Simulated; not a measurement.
# BaC2: a trial structure relaxed

Aim: relax a trial structure of BaC2 and see where it ends.

Method: DFT PBE, scalar-relativistic, plane waves, PAW.

## (1) The system as given

Symmetry: P-3m1, No. 164, trigonal system. Conventional cell: a = 3.385 Å, b = 3.385 Å, c = 5.168 Å, α = 90.00°, β = 90.00°, γ = 120.00°. Ba (site symmetry -3m) has 6 C at 2.38 Å as nearest neighbours. Around C (site symmetry 3m) lie 3 Ba at 2.38 Å.

Structure file:

```cif
data_structure
_symmetry_space_group_name_H-M 'P 1'
_symmetry_Int_Tables_number 1
_cell_length_a 3.3848
_cell_length_b 3.3848
_cell_length_c 5.1681
_cell_angle_alpha 90.000
_cell_angle_beta 90.000
_cell_angle_gamma 120.000
_cell_volume 51.28
loop_
_atom_site_label
_atom_site_type_symbol
_atom_site_fract_x
_atom_site_fract_y
_atom_site_fract_z
_atom_site_occupancy
Ba1 Ba 0.00000 0.00000 0.00000 1
C1 C 0.66667 0.33333 0.26390 1
C2 C 0.33333 0.66667 0.73610 1
```

Recipe of the guess: species swapped into a database cell of SnS2 (P-3m1, No. 164), with Ba on the Sn sites and C on the S sites. The dimensions are guesses.

## (2) Probe: one point on a coarse mesh

Contents of input.yaml:

```yaml
crystal:
  lattice:
    - [3.38482653, 0.0, 0.0]
    - [-1.69241327, 2.93134576, 0.0]
    - [0.0, 0.0, 5.16806121]
  atoms:
    - { symbol: Ba, position: [0.0, 0.0, 0.0] }
    - { symbol: C, position: [0.66666667, 0.33333333, 0.26390001] }
    - { symbol: C, position: [0.33333333, 0.66666667, 0.73609999] }
basis:
  ecutwfc: 420
kpoints:
  mp_grid: { grid: [6, 6, 4] }
hamiltonian:
  xc: pbe
scf:
  occupations: { method: gaussian, width: 0.1 }
  lower_state_search: "off"
output:
  forces: true
  stress: true
  eigenvalues: true
```

The run is started by

```console
$ dft run input.yaml --threads 1 --pin off --max-ram 2560MiB --backend cpu --events-out ev --progress --plain --runs-dir out
```

The program printed, cut to the lines that bear on the results:

```text
[...]
SCF converged after 6 iterations
Free energy (F): -6440.097515 eV
[...]
E sigma→0 (E₀):  -6440.095864 eV
Entropy (-TS):   -0.003301 eV (-1.100 meV/atom)
Fermi energy:    8.417071 eV
[...]
--- Forces (eV/Å), atoms counted from 1 ---
  atom   1  Ba    -0.00000000     0.00000000     0.00000000
  atom   2  C      0.00000000     0.00000000     1.51184107
  atom   3  C     -0.00000000    -0.00000000    -1.51184107
[...]
--- Stress (GPa, compression-positive) ---
       23.174161       0.000000      -0.000000
        0.000000      23.174161      -0.000000
       -0.000000      -0.000000       8.039701
  P = ⅓ Tr σ = 18.1293 GPa (181.293 kbar)
--- Band table (eV; the first three rows and the last of 24) ---
  k-point 0: bands = ["-18.4152", "-5.4236", "-1.9532", "-1.9532", "-0.5256", "3.7100", "5.8515", "7.1840", "7.1840", "9.4115", "9.5406", "9.5406", "14.7705"]
[...]
```

Wall time 1.3 s (1 thread of Arm Neoverse V1, shared host); peak memory 0.29 GiB.

The probe gives pressure 18.1 GPa, largest force 1.51 eV/Å, gap on this mesh none (metal). A guess like this is first relaxed loosely on the coarse mesh.

## (3) Spin check on a coarse mesh

input.yaml, as its differences from that of step 2:

```diff
@@ -7,4 +7,4 @@
     - { symbol: Ba, position: [0.0, 0.0, 0.0] }
-    - { symbol: C, position: [0.66666667, 0.33333333, 0.26390001] }
-    - { symbol: C, position: [0.33333333, 0.66666667, 0.73609999] }
+    - { symbol: C, position: [0.66666667, 0.33333333, 0.26390001], spin: 1.0 }
+    - { symbol: C, position: [0.33333333, 0.66666667, 0.73609999], spin: 1.0 }
 basis:
@@ -22 +22,4 @@
   eigenvalues: true
+  populations: true
+magnetization:
+  spin_polarized: true
```

The run is started by

```console
$ dft run input.yaml --threads 1 --pin off --max-ram 2560MiB --backend cpu --events-out ev --progress --plain --runs-dir out
```

The program printed, cut to the lines that bear on the results:

```text
[...]
SCF converged after 19 iterations
Magnetization: 0.0000 μB (9.0000 up, 9.0000 down)
Absolute magnetization: 0.0000 μB (∫|ρ↑−ρ↓|, with the PAW one-centre terms)
Spin contamination: 0.0000 ħ² per cell (⟨S²⟩ above its minimum at these occupations)
Per-site moments (μB) at R_I (Å): [(8.442944146610276e-8, 0.9830237234460251), (-5.292492403667235e-7, 0.9830237234460251), (-5.292492403811006e-7, 0.9830237234460251)]
[...]
  P = ⅓ Tr σ = 18.1295 GPa (181.295 kbar)
--- Band table (eV; the first three rows and the last of 48) ---
  k-point 0 ↑: bands = ["-18.4153", "-5.4236", "-1.9532", "-1.9532", "-0.5256", "3.7100", "5.8515", "7.1840", "7.1840", "9.4115", "9.5406", "9.5406", "14.7704", "14.7704"]
[...]
--- Löwdin populations: 3 sites ---
  site symbol       q [e]    m [muB]
     0     Ba      7.6534     0.0000
     1      C      4.8749    -0.0000
     2      C      4.8749    -0.0000
  spilling = 0.033153 (of n_electrons = 18.000000)
```

It took 5.5 s on 1 thread of Arm Neoverse V1, shared host; peak memory 0.3 GiB.

By site:

```tsv
atom	Löwdin electrons
Ba1	7.65
C2	4.88
C3	4.88
```

The Löwdin counts miss 0.60 of the 18 electrons, which the atomic orbitals do not span, so they are no charges.

The same cell is solved with trial moments on C. The largest site moment that stays is 0.00 μB and the cell's total 0.00 μB. The workflow keeps spin only above 0.25 μB on a site, so the next run goes without spin.

[end of part 1 of 4]
